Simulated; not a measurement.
# Taking charge from the 3s level of Pu⁸²⁺ in fractions

The task here is to estimate one member of a computed series from the others.

Program: a radial shooting solver on a logarithmic mesh, Libxc functionals. Level of theory: Dirac Kohn-Sham, BLYP, spin-unpolarised, spherical densities, point nucleus. These are calculated values, not measurements, unless marked.

**The system**

* element: plutonium (Z = 94)
* charge: +82
* electrons: 12
* configuration: [Ne] 3s2

The outer shells:

Pu⁸²⁺
```
[Ne] core
3s [↑↓]
```

The first run:

Settings of this run:

```text
Z 94
configuration [Ne] 3s2
relativity Dirac
functional b88,lyp
spin unpolarised
j_filling average
nucleus point
c 137.035999084
```

Among the steps run: Start: [Ne] 3s2.

One of the session's tables, all rows but one given; the rest of the session is left out.

Sizes of the orbitals, from the radial functions (bohr):

```
level      <r>  outermost maximum (interpolated)  90 % within  nodes
1s1/2  0.01319                           0.00779       0.0245      0
2s1/2  0.05395                            0.0466       0.0854      1
2p1/2        ?                                 ?            ?      ?
2p3/2  0.05367                            0.0421       0.0870      0
3s1/2   0.1321                             0.126        0.194      2
```

Estimate the missing values for 2p1/2.

**Answer.** <r>: 0.04352; outermost maximum (interpolated): 0.0330; 90 % within: 0.0737; nodes: 0. In the column «<r>» it lies between 1s1/2 (0.01319) and 2p3/2 (0.05367).

Time and hardware: 9 timed runs behind this took 0.05 s of wall time each, on one thread (processor not recorded).
